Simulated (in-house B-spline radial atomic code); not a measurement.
**Og⁶⁺: excited configurations in jj coupling**

Wanted: excitation energies of Og⁶⁺ as differences of total energies (ΔSCF).

The numbers are computed with in-house B-spline radial atomic code version 1 (Dirac-Hartree-Fock, average of configuration, Fermi nucleus, basis-set limit), except any that are marked as measured or tabulated.

## Step 1: The atom as given

* element: oganesson (Z = 118)
* charge: +6
* electrons: 112
* configuration: 1s2 2s2 2p6 3s2 3p6 3d10 4s2 4p6 4d10 4f14 5s2 5p6 5d10 5f14 6s2 6p6 6d10 7s2
* Hamiltonian: Dirac-Coulomb
* nucleus: Fermi, rms radius 6.135 fm

The configuration is taken from the isoelectronic series, and need not be the lowest at this charge.

Settings of the run:

```ini
Z = 118
electrons = 112.0
configuration = 1s2 2s2 2p6 3s2 3p6 3d10 4s2 4p6 4d10 4f14 5s2 5p6 5d10 5f14 6s2 6p6 6d10 7s2
hamiltonian = dirac
method = hf
spin_polarised = False
nucleus = fermi
rms_radius = 6.1351936736526005
mass_number = 295
atomic_mass = 295.216178
speed_of_light = 137.035999084
```

From the earlier run of the reference: total energy -54799.039055 hartree. Levels, eight at most:

```
orbital  occupation  energy (eV)  <r> (bohr)
  6s1/2           2      -309.53      0.8118
  6p1/2           2      -257.34      0.8527
  5f5/2           6      -242.69      0.6061
  5f7/2           8      -232.63      0.6197
  6p3/2           4      -179.42       1.055
  6d3/2           4      -111.52       1.226
  6d5/2           6      -104.37       1.295
  7s1/2           2      -92.678       1.685
```

## Step 2: Run with 1s2 2s2 2p6 3s2 3p6 3d10 4s2 4p6 4d10 4f14 5s2 5p6 5d10 5f14 6s2 6p6 6d10 7s1 11p-1

In configurations, a minus sign after the shell means j = l − 1/2 and a plus sign j = l + 1/2; the count of electrons follows.

Settings of the run:

```ini
Z = 118
electrons = 112.0
configuration = 1s2 2s2 2p6 3s2 3p6 3d10 4s2 4p6 4d10 4f14 5s2 5p6 5d10 5f14 6s2 6p6 6d10 7s1 11p-1
hamiltonian = dirac
method = hf
spin_polarised = False
nucleus = fermi
rms_radius = 6.1351936736526005
mass_number = 295
atomic_mass = 295.216178
speed_of_light = 137.035999084
```

From the run's result record (rounded, not every field):

```text
{
  "status": "converged",
  "iterations": 9,
  "energy [hartree]": {"total": -54796.1356472, "kinetic": 83621.3711928, "nuclear": -156432.144329, "coulomb": 18761.0924457, "exact_exchange": -746.454957214},
  "breit [hartree]": {"gaunt": 109.8452, "retardation": -10.85565, "frequency_dependence": -3.193086},
  "qed [hartree]": {"uehling": -46.83914, "wichmann_kroll": 3.025246},
  "recoil [hartree]": 0.04427046,
  "orbitals [hartree, bohr; first row names the columns]": [
    ["name", "occ", "eps", "<r>"],
    ["1s1/2", 2.0, -8188.1708, 0.0088238],
    ["2s1/2", 2.0, -1721.674, 0.036121],
    ["2p1/2", 2.0, -1684.6104, 0.027434],
    ["2p3/2", 4.0, -1141.4371, 0.041968],
    ["3s1/2", 2.0, -474.06721, 0.09676],
    ["3p1/2", 2.0, -454.60524, 0.088795],
    ["3p3/2", 4.0, -321.21553, 0.11464],
    ["3d3/2", 4.0, -289.53236, 0.097522],
    ["3d5/2", 6.0, -268.5582, 0.1043],
    ["4s1/2", 2.0, -143.84848, 0.20797],
    ["4p1/2", 2.0, -133.89431, 0.20281],
    ["4p3/2", 4.0, -94.897616, 0.2485],
    ["4d3/2", 4.0, -79.14159, 0.23947],
    ["4d5/2", 6.0, -73.226691, 0.25121],
    ["4f5/2", 6.0, -52.66827, 0.23011],
    ["4f7/2", 8.0, -50.919331, 0.23552],
    ["5s1/2", 2.0, -42.747247, 0.40991],
    ["5p1/2", 2.0, -38.046108, 0.41407],
    ["5p3/2", 4.0, -26.522181, 0.49965],
    ["5d3/2", 4.0, -19.523311, 0.52229],
    ["5d5/2", 6.0, -17.93144, 0.54628],
    ["5f5/2", 6.0, -9.3655976, 0.6058],
    ["5f7/2", 8.0, -8.9958078, 0.61944],
    ["6s1/2", 2.0, -11.806448, 0.81299],
    ["6p1/2", 2.0, -9.8971087, 0.85163],
    ["6p3/2", 4.0, -7.0191089, 1.0493],
    ["6d3/2", 4.0, -4.5125363, 1.2141],
    ["6d5/2", 6.0, -4.242657, 1.2801],
    ["7s1/2", 1.0, -3.794762, 1.6557],
    ["11p1/2", 1.0, -0.48523333, 10.747]
  ],
  "sum_r [bohr^k]": {"-1": 1327.269, "1": 59.77326, "2": 170.5449},
  "energy_minus_base [hartree]": 2.9034077
}
```

It took 1.9 s on 1 thread, shared host.

energy_minus_base is the energy less that of the reference run.

## Step 3: Run with 1s2 2s2 2p6 3s2 3p6 3d10 4s2 4p6 4d10 4f14 5s2 5p6 5d-3 5d+6 5f14 6s2 6p6 6d10 7s2 10p+1

Settings of the run:

```ini
Z = 118
electrons = 112.0
configuration = 1s2 2s2 2p6 3s2 3p6 3d10 4s2 4p6 4d10 4f14 5s2 5p6 5d-3 5d+6 5f14 6s2 6p6 6d10 7s2 10p+1
hamiltonian = dirac
method = hf
spin_polarised = False
nucleus = fermi
rms_radius = 6.1351936736526005
mass_number = 295
atomic_mass = 295.216178
speed_of_light = 137.035999084
```

Result record:

```text
{
  "status": "converged",
  "iterations": 10,
  "energy [hartree]": {"total": -54780.8513484, "kinetic": 83609.2370587, "nuclear": -156342.728347, "coulomb": 18696.4522218, "exact_exchange": -743.812282324},
  "breit [hartree]": {"gaunt": 109.8154, "retardation": -10.85231, "frequency_dependence": -3.193988},
  "qed [hartree]": {"uehling": -46.84783, "wichmann_kroll": 3.025761},
  "recoil [hartree]": 0.044297,
  "orbitals [hartree, bohr; first row names the columns]": [
    ["name", "occ", "eps", "<r>"],
    ["1s1/2", 2.0, -8188.9845, 0.0088238],
    ["2s1/2", 2.0, -1722.4955, 0.03612],
    ["2p1/2", 2.0, -1685.4215, 0.027433],
    ["2p3/2", 4.0, -1142.2577, 0.041967],
    ["3s1/2", 2.0, -474.82525, 0.096754],
    ["3p1/2", 2.0, -455.361, 0.08879],
    ["3p3/2", 4.0, -321.96225, 0.11463],
    ["3d3/2", 4.0, -290.27015, 0.097521],
    ["3d5/2", 6.0, -269.31591, 0.10429],
    ["4s1/2", 2.0, -144.55142, 0.20793],
    ["4p1/2", 2.0, -134.57601, 0.2028],
    ["4p3/2", 4.0, -95.588323, 0.24843],
    ["4d3/2", 4.0, -79.797412, 0.23966],
    ["4d5/2", 6.0, -73.918709, 0.2511],
    ["4f5/2", 6.0, -53.350364, 0.22995],
    ["4f7/2", 8.0, -51.614777, 0.23538],
    ["5s1/2", 2.0, -43.325472, 0.4091],
    ["5p1/2", 2.0, -38.523695, 0.41295],
    ["5p3/2", 4.0, -27.045758, 0.49812],
    ["5d3/2", 3.0, -20.030788, 0.52262],
    ["5d5/2", 6.0, -18.442867, 0.54344],
    ["5f5/2", 6.0, -9.7479728, 0.60032],
    ["5f7/2", 8.0, -9.4656804, 0.61207],
    ["6s1/2", 2.0, -12.147704, 0.80455],
    ["6p1/2", 2.0, -10.190421, 0.84398],
    ["6p3/2", 4.0, -7.2486193, 1.0369],
    ["6d3/2", 4.0, -4.6684138, 1.1901],
    ["6d5/2", 6.0, -4.3941532, 1.2545],
    ["7s1/2", 2.0, -3.8439197, 1.6311],
    ["10p3/2", 1.0, -0.60842574, 8.5693]
  ],
  "sum_r [bohr^k]": {"-1": 1326.511, "1": 58.22883, "2": 125.2201},
  "energy_minus_base [hartree]": 18.1877065
}
```

It took 2.1 s on 1 thread, shared host.

## Step 4: 1s2 2s2 2p6 3s2 3p6 3d10 4s2 4p6 4d10 4f14 5s2 5p6 5d10 5f14 6s2 6p6 6d-3 6d+6 7s2 8p+1

Settings of the run:

```ini
Z = 118
electrons = 112.0
configuration = 1s2 2s2 2p6 3s2 3p6 3d10 4s2 4p6 4d10 4f14 5s2 5p6 5d10 5f14 6s2 6p6 6d-3 6d+6 7s2 8p+1
hamiltonian = dirac
method = hf
spin_polarised = False
nucleus = fermi
rms_radius = 6.1351936736526005
mass_number = 295
atomic_mass = 295.216178
speed_of_light = 137.035999084
```

Result record:

```text
{
  "status": "converged",
  "iterations": 10,
  "energy [hartree]": {"total": -54796.3040079, "kinetic": 83625.0105343, "nuclear": -156439.624215, "coulomb": 18764.4002685, "exact_exchange": -746.090595747},
  "breit [hartree]": {"gaunt": 109.8484, "retardation": -10.85612, "frequency_dependence": -3.193187},
  "qed [hartree]": {"uehling": -46.84496, "wichmann_kroll": 3.025582},
  "recoil [hartree]": 0.04427266,
  "orbitals [hartree, bohr; first row names the columns]": [
    ["name", "occ", "eps", "<r>"],
    ["1s1/2", 2.0, -8188.1434, 0.0088238],
    ["2s1/2", 2.0, -1721.6613, 0.036121],
    ["2p1/2", 2.0, -1684.591, 0.027434],
    ["2p3/2", 4.0, -1141.4242, 0.041968],
    ["3s1/2", 2.0, -474.05117, 0.096758],
    ["3p1/2", 2.0, -454.5862, 0.088795],
    ["3p3/2", 4.0, -321.19665, 0.11464],
    ["3d3/2", 4.0, -289.51069, 0.097522],
    ["3d5/2", 6.0, -268.54028, 0.1043],
    ["4s1/2", 2.0, -143.82873, 0.20796],
    ["4p1/2", 2.0, -133.8685, 0.20281],
    ["4p3/2", 4.0, -94.875364, 0.2485],
    ["4d3/2", 4.0, -79.112694, 0.23948],
    ["4d5/2", 6.0, -73.203879, 0.2512],
    ["4f5/2", 6.0, -52.643044, 0.2301],
    ["4f7/2", 8.0, -50.895994, 0.23551],
    ["5s1/2", 2.0, -42.724131, 0.40984],
    ["5p1/2", 2.0, -38.010657, 0.41411],
    ["5p3/2", 4.0, -26.497201, 0.49965],
    ["5d3/2", 4.0, -19.48478, 0.52285],
    ["5d5/2", 6.0, -17.905172, 0.54618],
    ["5f5/2", 6.0, -9.3292648, 0.60478],
    ["5f7/2", 8.0, -8.9665941, 0.61898],
    ["6s1/2", 2.0, -11.773013, 0.80961],
    ["6p1/2", 2.0, -9.8146418, 0.84826],
    ["6p3/2", 4.0, -6.9622831, 1.0479],
    ["6d3/2", 3.0, -4.4367115, 1.2082],
    ["6d5/2", 6.0, -4.1728391, 1.2735],
    ["7s1/2", 2.0, -3.6692758, 1.6489],
    ["8p3/2", 1.0, -1.3172163, 3.9689]
  ],
  "sum_r [bohr^k]": {"-1": 1327.332, "1": 53.33875, "2": 60.6458},
  "energy_minus_base [hartree]": 2.73504702
}
```

It took 1.8 s on 1 thread, shared host.

## Step 5: Configuration 1s2 2s2 2p6 3s2 3p6 3d10 4s2 4p6 4d10 4f14 5s2 5p6 5d10 5f14 5g+1 6s2 6p6 6d10 7s1

Settings of the run:

```ini
Z = 118
electrons = 112.0
configuration = 1s2 2s2 2p6 3s2 3p6 3d10 4s2 4p6 4d10 4f14 5s2 5p6 5d10 5f14 5g+1 6s2 6p6 6d10 7s1
hamiltonian = dirac
method = hf
spin_polarised = False
nucleus = fermi
rms_radius = 6.1351936736526005
mass_number = 295
atomic_mass = 295.216178
speed_of_light = 137.035999084
```

Result record:

```text
{
  "status": "converged",
  "iterations": 11,
  "energy [hartree]": {"total": -54796.6865122, "kinetic": 83621.6924362, "nuclear": -156459.078676, "coulomb": 18787.1802092, "exact_exchange": -746.480481474},
  "breit [hartree]": {"gaunt": 109.8436, "retardation": -10.85545, "frequency_dependence": -3.193092},
  "qed [hartree]": {"uehling": -46.839, "wichmann_kroll": 3.025236},
  "recoil [hartree]": 0.0442716,
  "orbitals [hartree, bohr; first row names the columns]": [
    ["name", "occ", "eps", "<r>"],
    ["1s1/2", 2.0, -8187.9415, 0.0088238],
    ["2s1/2", 2.0, -1721.4432, 0.036121],
    ["2p1/2", 2.0, -1684.3798, 0.027434],
    ["2p3/2", 4.0, -1141.2059, 0.041968],
    ["3s1/2", 2.0, -473.83406, 0.096759],
    ["3p1/2", 2.0, -454.37228, 0.088795],
    ["3p3/2", 4.0, -320.98184, 0.11464],
    ["3d3/2", 4.0, -289.29921, 0.097521],
    ["3d5/2", 6.0, -268.3248, 0.1043],
    ["4s1/2", 2.0, -143.61238, 0.20797],
    ["4p1/2", 2.0, -133.65822, 0.20281],
    ["4p3/2", 4.0, -94.660927, 0.2485],
    ["4d3/2", 4.0, -78.90495, 0.23947],
    ["4d5/2", 6.0, -72.990073, 0.2512],
    ["4f5/2", 6.0, -52.431895, 0.2301],
    ["4f7/2", 8.0, -50.683206, 0.23551],
    ["5s1/2", 2.0, -42.508634, 0.40991],
    ["5p1/2", 2.0, -37.807247, 0.41407],
    ["5p3/2", 4.0, -26.283862, 0.49966],
    ["5d3/2", 4.0, -19.284633, 0.5223],
    ["5d5/2", 6.0, -17.693775, 0.54631],
    ["5f5/2", 6.0, -9.1275065, 0.60586],
    ["5f7/2", 8.0, -8.7600182, 0.6196],
    ["5g9/2", 1.0, -1.0371346, 3.2444],
    ["6s1/2", 2.0, -11.569419, 0.81316],
    ["6p1/2", 2.0, -9.6599666, 0.8519],
    ["6p3/2", 4.0, -6.7856791, 1.0501],
    ["6d3/2", 4.0, -4.2814502, 1.2164],
    ["6d5/2", 6.0, -4.0154671, 1.2836],
    ["7s1/2", 1.0, -3.5755576, 1.663]
  ],
  "sum_r [bohr^k]": {"-1": 1327.497, "1": 52.31414, "2": 54.47811},
  "energy_minus_base [hartree]": 2.35254272
}
```

Wall time 2 s (1 thread, shared host).

## Step 6: Run with 1s2 2s2 2p6 3s2 3p6 3d10 4s2 4p6 4d10 4f14 5s2 5p6 5d-3 5d+6 5f14 6s2 6p6 6d10 7s2 8d-1

Settings of the run:

```ini
Z = 118
electrons = 112.0
configuration = 1s2 2s2 2p6 3s2 3p6 3d10 4s2 4p6 4d10 4f14 5s2 5p6 5d-3 5d+6 5f14 6s2 6p6 6d10 7s2 8d-1
hamiltonian = dirac
method = hf
spin_polarised = False
nucleus = fermi
rms_radius = 6.1351936736526005
mass_number = 295
atomic_mass = 295.216178
speed_of_light = 137.035999084
```

Result record:

```text
{
  "status": "converged",
  "iterations": 10,
  "energy [hartree]": {"total": -54781.2957667, "kinetic": 83609.6532258, "nuclear": -156355.386923, "coulomb": 18708.2649441, "exact_exchange": -743.827013754},
  "breit [hartree]": {"gaunt": 109.8155, "retardation": -10.85229, "frequency_dependence": -3.193899},
  "qed [hartree]": {"uehling": -46.84776, "wichmann_kroll": 3.025757},
  "recoil [hartree]": 0.04429772,
  "orbitals [hartree, bohr; first row names the columns]": [
    ["name", "occ", "eps", "<r>"],
    ["1s1/2", 2.0, -8188.8766, 0.0088238],
    ["2s1/2", 2.0, -1722.3872, 0.03612],
    ["2p1/2", 2.0, -1685.3134, 0.027433],
    ["2p3/2", 4.0, -1142.1492, 0.041967],
    ["3s1/2", 2.0, -474.71733, 0.096754],
    ["3p1/2", 2.0, -455.25318, 0.08879],
    ["3p3/2", 4.0, -321.8544, 0.11463],
    ["3d3/2", 4.0, -290.16255, 0.097521],
    ["3d5/2", 6.0, -269.20799, 0.10429],
    ["4s1/2", 2.0, -144.444, 0.20794],
    ["4p1/2", 2.0, -134.46894, 0.2028],
    ["4p3/2", 4.0, -95.480982, 0.24843],
    ["4d3/2", 4.0, -79.690612, 0.23966],
    ["4d5/2", 6.0, -73.81143, 0.2511],
    ["4f5/2", 6.0, -53.243264, 0.22996],
    ["4f7/2", 8.0, -51.507513, 0.23538],
    ["5s1/2", 2.0, -43.218737, 0.4091],
    ["5p1/2", 2.0, -38.417694, 0.41295],
    ["5p3/2", 4.0, -26.939124, 0.49814],
    ["5d3/2", 3.0, -19.925213, 0.5226],
    ["5d5/2", 6.0, -18.336462, 0.54346],
    ["5f5/2", 6.0, -9.6423125, 0.60038],
    ["5f7/2", 8.0, -9.3595892, 0.61211],
    ["6s1/2", 2.0, -12.04249, 0.80464],
    ["6p1/2", 2.0, -10.087149, 0.84403],
    ["6p3/2", 4.0, -7.1443277, 1.0372],
    ["6d3/2", 4.0, -4.5672144, 1.1904],
    ["6d5/2", 6.0, -4.2913069, 1.2554],
    ["7s1/2", 2.0, -3.7443753, 1.6337],
    ["8d3/2", 1.0, -1.053012, 4.6875]
  ],
  "sum_r [bohr^k]": {"-1": 1326.619, "1": 54.36025, "2": 68.11171},
  "energy_minus_base [hartree]": 17.7432883
}
```

Run time: 1.8 s. Hardware: 1 thread, shared host.

## Step 7: Energies above the reference

| net move | configuration | energy above the reference (eV) | largest <r> (bohr) |
| --- | --- | --- | --- |
| 7s → 5g9/2 | 1s2 2s2 2p6 3s2 3p6 3d10 4s2 4p6 4d10 4f14 5s2 5p6 5d10 5f14 5g+1 6s2 6p6 6d10 7s1 | 64.016 | 3.24 |
| 6d3/2 → 8p3/2 | 1s2 2s2 2p6 3s2 3p6 3d10 4s2 4p6 4d10 4f14 5s2 5p6 5d10 5f14 6s2 6p6 6d-3 6d+6 7s2 8p+1 | 74.424 | 3.97 |
| 7s → 11p1/2 | 1s2 2s2 2p6 3s2 3p6 3d10 4s2 4p6 4d10 4f14 5s2 5p6 5d10 5f14 6s2 6p6 6d10 7s1 11p-1 | 79.006 | 10.7 |
| 5d3/2 → 8d3/2 | 1s2 2s2 2p6 3s2 3p6 3d10 4s2 4p6 4d10 4f14 5s2 5p6 5d-3 5d+6 5f14 6s2 6p6 6d10 7s2 8d-1 | 482.82 | 4.69 |
| 5d3/2 → 10p3/2 | 1s2 2s2 2p6 3s2 3p6 3d10 4s2 4p6 4d10 4f14 5s2 5p6 5d-3 5d+6 5f14 6s2 6p6 6d10 7s2 10p+1 | 494.91 | 8.57 |

What this shows: At the bottom stands 7s → 5g9/2 (64.016 eV), at the top 5d3/2 → 10p3/2 (494.91 eV). Koopmans' estimate of the ionisation threshold is 92.678 eV; 2 configurations exceed it by over 2 % and could autoionise. Two partly filled shells share a symmetry and can mix in the average, which may lower the energy, for: 5d3/2 → 8d3/2. These are averages over configurations, without correlation, not spectroscopic levels.
